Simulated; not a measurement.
# C8F31: the cost of one run

Method: DFT, PBE, plane-wave PAW, default files, scalar-relativistic, as far as a step names no other.

### 1 The system as given

It takes space group P1 (No. 1, triclinic). Conventional cell: a = 8.478 Å, b = 8.640 Å, c = 9.448 Å, α = 117.21°, β = 116.44°, γ = 90.00°. C (site symmetry 1) has 3 F at 1.32 to 1.33 Å as nearest neighbours. C (site symmetry 1) is surrounded by 4 F at 1.32 to 1.33 Å. Only part of the 39 independent sites is listed.

As a file:

```
C F
1.0
    -4.14229    4.32000    7.31089
    -4.14229   -4.32000    7.31089
    12.57729    0.00000   -7.31089
C F
8 31
Direct
  0.58850 0.66150 0.50000
  0.08850 0.16150 0.50000
  0.08850 0.66150 0.00000
  0.58850 0.16150 0.00000
  0.41150 0.33850 0.50000
  0.91150 0.83850 0.50000
  0.91150 0.33850 0.00000
  0.41150 0.83850 0.00000
  0.08500 0.98200 0.46100
  0.08500 0.48200 0.96100
  0.58500 0.98200 0.96100
  0.76800 0.66500 0.53900
  0.26800 0.16500 0.53900
  0.26800 0.66500 0.03900
  0.76800 0.16500 0.03900
  0.41500 0.51800 0.53900
  0.91500 0.01800 0.53900
  0.91500 0.51800 0.03900
  0.41500 0.01800 0.03900
  0.23200 0.33500 0.46100
  0.73200 0.83500 0.46100
  0.73200 0.33500 0.96100
  0.23200 0.83500 0.96100
  0.41100 0.66100 0.35800
  0.91100 0.16100 0.35800
  0.91100 0.66100 0.85800
  0.41100 0.16100 0.85800
  0.58900 0.83900 0.64200
  0.08900 0.33900 0.64200
  0.08900 0.83900 0.14200
  0.58900 0.33900 0.14200
  0.58900 0.33900 0.64200
  0.08900 0.83900 0.64200
  0.08900 0.33900 0.14200
  0.58900 0.83900 0.14200
  0.41100 0.16100 0.35800
  0.91100 0.66100 0.35800
  0.91100 0.16100 0.85800
  0.41100 0.66100 0.85800
```

The vacant site is at (0.585, 0.482, 0.461) in fractional coordinates of the input's cell.

### 2 First run, atoms as given

Input file input.yaml:

```yaml
crystal:
  lattice:
    - [-4.1422935033, 4.32, 7.3108928957]
    - [-4.1422935033, -4.32, 7.3108928957]
    - [12.5772935033, 0.0, -7.3108928957]
  atoms:
    - { symbol: C, position: [0.5885, 0.6615, 0.5] }
    - { symbol: C, position: [0.0885, 0.1615, 0.5] }
    - { symbol: C, position: [0.0885, 0.6615, 0.0] }
    - { symbol: C, position: [0.5885, 0.1615, 0.0] }
    - { symbol: C, position: [0.4115, 0.3385, 0.5] }
    - { symbol: C, position: [0.9115, 0.8385, 0.5] }
    - { symbol: C, position: [0.9115, 0.3385, 0.0] }
    - { symbol: C, position: [0.4115, 0.8385, 0.0] }
    - { symbol: F, position: [0.085, 0.982, 0.461] }
    - { symbol: F, position: [0.085, 0.482, 0.961] }
    - { symbol: F, position: [0.585, 0.982, 0.961] }
    - { symbol: F, position: [0.768, 0.665, 0.539] }
    - { symbol: F, position: [0.268, 0.165, 0.539] }
    - { symbol: F, position: [0.268, 0.665, 0.039] }
    - { symbol: F, position: [0.768, 0.165, 0.039] }
    - { symbol: F, position: [0.415, 0.518, 0.539] }
    - { symbol: F, position: [0.915, 0.018, 0.539] }
    - { symbol: F, position: [0.915, 0.518, 0.039] }
    - { symbol: F, position: [0.415, 0.018, 0.039] }
    - { symbol: F, position: [0.232, 0.335, 0.461] }
    - { symbol: F, position: [0.732, 0.835, 0.461] }
    - { symbol: F, position: [0.732, 0.335, 0.961] }
    - { symbol: F, position: [0.232, 0.835, 0.961] }
    - { symbol: F, position: [0.411, 0.661, 0.358] }
    - { symbol: F, position: [0.911, 0.161, 0.358] }
    - { symbol: F, position: [0.911, 0.661, 0.858] }
    - { symbol: F, position: [0.411, 0.161, 0.858] }
    - { symbol: F, position: [0.589, 0.839, 0.642] }
    - { symbol: F, position: [0.089, 0.339, 0.642] }
    - { symbol: F, position: [0.089, 0.839, 0.142] }
    - { symbol: F, position: [0.589, 0.339, 0.142] }
    - { symbol: F, position: [0.589, 0.339, 0.642] }
    - { symbol: F, position: [0.089, 0.839, 0.642] }
    - { symbol: F, position: [0.089, 0.339, 0.142] }
    - { symbol: F, position: [0.589, 0.839, 0.142] }
    - { symbol: F, position: [0.411, 0.161, 0.358] }
    - { symbol: F, position: [0.911, 0.661, 0.358] }
    - { symbol: F, position: [0.911, 0.161, 0.858] }
    - { symbol: F, position: [0.411, 0.661, 0.858] }
total_charge: 1
kpoints:
  mp_grid: { grid: [3, 3, 3] }
scf:
  occupations: { method: fermi_dirac, width: 0.01 }
hamiltonian:
  xc: pbe
  pseudopotentials: { kind: paw }
output:
  forces: true
  stress: true
  populations: true
  efg: { contact_densities: true }
```

The run is started by

```
dft run input.yaml --threads 1 --pin off --max-ram 3072MiB --backend cpu --events-out ev --progress --plain --runs-dir out
```

What time and memory should one allow on 1 thread of Intel Xeon Platinum 8488C (Sapphire Rapids), shared host?

About 3.3 min, with a peak of 1.5 GiB.
